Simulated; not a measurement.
# CH₇Al (built from SMILES [CH3][AlH2].[H][H]): a barrier at many levels of theory

Aim: the barrier and energy of one elementary step (Al1–H6 formed, C2–H5 formed, Al1–C2 broken, H5–H6 broken) from LDA up to coupled cluster, on fixed structures, to see where each rung fails.

The runs use an electronic-structure code, Gaussian basis; single points in def2-TZVPP on PBE0-D4/def2-TZVP structures.

Levels: SPW92, PBE-D4, BLYP-D4, r2SCAN-D4, B97M-V, PBE0-D4, B3LYP-D4, r2SCAN0-D4, BHLYP-D4, CAM-B3LYP-D4, wB97X-V, wB97M-V, B2PLYP, PBE-QIDH, RPA on PBE, Hartree-Fock, MP2, CCSD, CCSD(T). The reference is CCSD(T) at the basis limit, from triple and quadruple zeta. Zero-point energies come from PBE0-D4 vibrations.

Correlated methods freeze the cores. B3LYP uses VWN-RPA correlation. B2PLYP carries no dispersion term here.

80 further runs of the same task are left out: 80 set aside as unsound or not needed.

## Step 1: Start, saddle and end, as given

Charge 0, multiplicity 1. The folders r, ts and p hold the start, the saddle and the end; their coordinates stand in the first inputs.

| pair | r (Å) | ts (Å) | p (Å) |
| --- | --- | --- | --- |
| Al1–H6 | 2.240 | 1.735 | 1.589 |
| C2–H5 | 2.798 | 1.481 | 1.099 |
| Al1–C2 | 1.958 | 2.140 | 2.778 |
| H5–H6 | 0.756 | 1.064 | 2.394 |

## Step 2: SPW92/def2-TZVPP

File r/in.yaml:

```yaml
crystal:
  periodic: [false, false, false]
  atoms:
    - {symbol: Al, position_ang: [-0.535490, -0.191802, -0.719187]}
    - {symbol: C, position_ang: [0.480760, -0.778712, 0.847836]}
    - {symbol: H, position_ang: [0.126304, -0.219952, -2.165733]}
    - {symbol: H, position_ang: [-2.092787, 0.112150, -0.602223]}
    - {symbol: H, position_ang: [0.187241, 1.829129, -0.121838]}
    - {symbol: H, position_ang: [-0.212559, 2.024576, -0.733082]}
    - {symbol: H, position_ang: [0.109626, -0.346611, 1.780984]}
    - {symbol: H, position_ang: [1.549245, -0.561983, 0.766667]}
    - {symbol: H, position_ang: [0.387560, -1.866695, 0.946575]}
basis:
  gaussian: {orbitals: def2-TZVPP}
hamiltonian: {xc: lda}
```

File ts/in.yaml:

```yaml
crystal:
  periodic: [false, false, false]
  atoms:
    - {symbol: Al, position_ang: [-0.641483, 0.101596, -0.930318]}
    - {symbol: C, position_ang: [0.504559, -0.407703, 0.803241]}
    - {symbol: H, position_ang: [0.135816, -0.352862, -2.225088]}
    - {symbol: H, position_ang: [-2.177850, 0.000246, -0.590315]}
    - {symbol: H, position_ang: [0.269830, 0.916526, 0.183297]}
    - {symbol: H, position_ang: [-0.078394, 1.677839, -0.473639]}
    - {symbol: H, position_ang: [0.137020, -0.130719, 1.792882]}
    - {symbol: H, position_ang: [1.593199, -0.337298, 0.778184]}
    - {symbol: H, position_ang: [0.257203, -1.467525, 0.661755]}
basis:
  gaussian: {orbitals: def2-TZVPP}
hamiltonian: {xc: lda}
```

File p/in.yaml:

```yaml
crystal:
  periodic: [false, false, false]
  atoms:
    - {symbol: Al, position_ang: [-0.792962, 0.436110, -1.219499]}
    - {symbol: C, position_ang: [0.656454, -0.365131, 1.010603]}
    - {symbol: H, position_ang: [0.087820, -0.472433, -2.177472]}
    - {symbol: H, position_ang: [-2.140643, -0.132510, -0.603621]}
    - {symbol: H, position_ang: [0.548459, 0.663845, 0.640864]}
    - {symbol: H, position_ang: [-0.460178, 1.983741, -1.082665]}
    - {symbol: H, position_ang: [0.254382, -0.395910, 2.021518]}
    - {symbol: H, position_ang: [1.717432, -0.607808, 1.002557]}
    - {symbol: H, position_ang: [0.129136, -1.109803, 0.407715]}
basis:
  gaussian: {orbitals: def2-TZVPP}
hamiltonian: {xc: lda}
```

Each run has its own folder and the same command.

Command:

```console
> dft run in.yaml --threads 2 --pin off --events-out ev --progress --plain --max-ram 4352MiB
```

After this run come: PBE-D4/def2-TZVPP; BLYP-D4/def2-TZVPP; r2SCAN-D4/def2-TZVPP; B97M-V/def2-TZVPP; PBE0-D4/def2-TZVPP; B3LYP-D4/def2-TZVPP; r2SCAN0-D4/def2-TZVPP; BHLYP-D4/def2-TZVPP; CAM-B3LYP-D4/def2-TZVPP; wB97X-V/def2-TZVPP; wB97M-V/def2-TZVPP; B2PLYP/def2-TZVPP; PBE-QIDH/def2-TZVPP; RPA on PBE/def2-TZVPP; CCSD(T)/def2-TZVPP; MP2/def2-QZVPP; Vibrations of the start structure; Vibrations of the end structure.

**Question.** What will these runs give? Wanted: barrier, CCSD(T)/CBS; reverse barrier, CCSD(T)/CBS; step energy, CCSD(T)/CBS; barrier with zero-point energy; step energy with zero-point energy; imaginary mode at the saddle; largest T1 diagnostic.

As calculated:

| quantity | value |
| --- | --- |
| barrier, CCSD(T)/CBS | 1.219 eV |
| reverse barrier, CCSD(T)/CBS | 1.481 eV |
| step energy, CCSD(T)/CBS | -0.262 eV |
| barrier with zero-point energy | 1.261 eV |
| step energy with zero-point energy | -0.154 eV |
| imaginary mode at the saddle | 1337i cm⁻¹ |
| largest T1 diagnostic | 0.010 |

**Reading.** wB97M-V is the best functional here (-0.020 eV from CCSD(T)/CBS); SPW92 is the worst (-0.544 eV). By rung, the mean size of the error is: LDA 0.544, GGA 0.229, meta-GGA 0.239, hybrid 0.123, range-separated hybrid 0.035, double hybrid 0.048 eV. PBE-D4 gives a barrier 0.302 eV too low, outside chemical accuracy (1 kcal/mol, 0.043 eV). Every functional without exact exchange puts the barrier too low, the usual mark of self-interaction error, which favours the spread-out density of a saddle. The barrier rises with the share of exact exchange, from BLYP-D4 through B3LYP-D4 to BHLYP-D4 (-0.156, -0.088, +0.049 eV). Hartree-Fock, with no correlation, is off by +0.389 eV. Zero-point motion raises the barrier by 0.042 eV. The start and the end structure keeps an imaginary mode: no true minimum.

Run times: 136 of the runs behind this (inputs of 2 to 9 atoms) took 0.1 to 51 s of wall time each (median 1.6 s), on 2 threads of Arm Neoverse V1. For example: PBE-D4/def2-TZVPP (7 runs, 2 to 9 atoms), 0.1 to 1.4 s each; PBE0-D4/def2-TZVPP (7 runs, 2 to 9 atoms), 0.1 to 1.9 s each; PBE0-D4/def2-TZVP relaxation (4 runs, 2 to 7 atoms), 0.15 to 6 s each; wB97X-V/def2-TZVPP (7 runs, 2 to 9 atoms), 0.2 to 6 s each; CCSD(T)/def2-TZVPP (7 runs, 2 to 9 atoms), 0.1 to 15 s each; PBE0-D4/def2-TZVP vibrational analysis (7 runs, 2 to 9 atoms), 0.25 to 51 s each. This isn't a like-for-like benchmark. The hosts were shared, and the program was a development build.
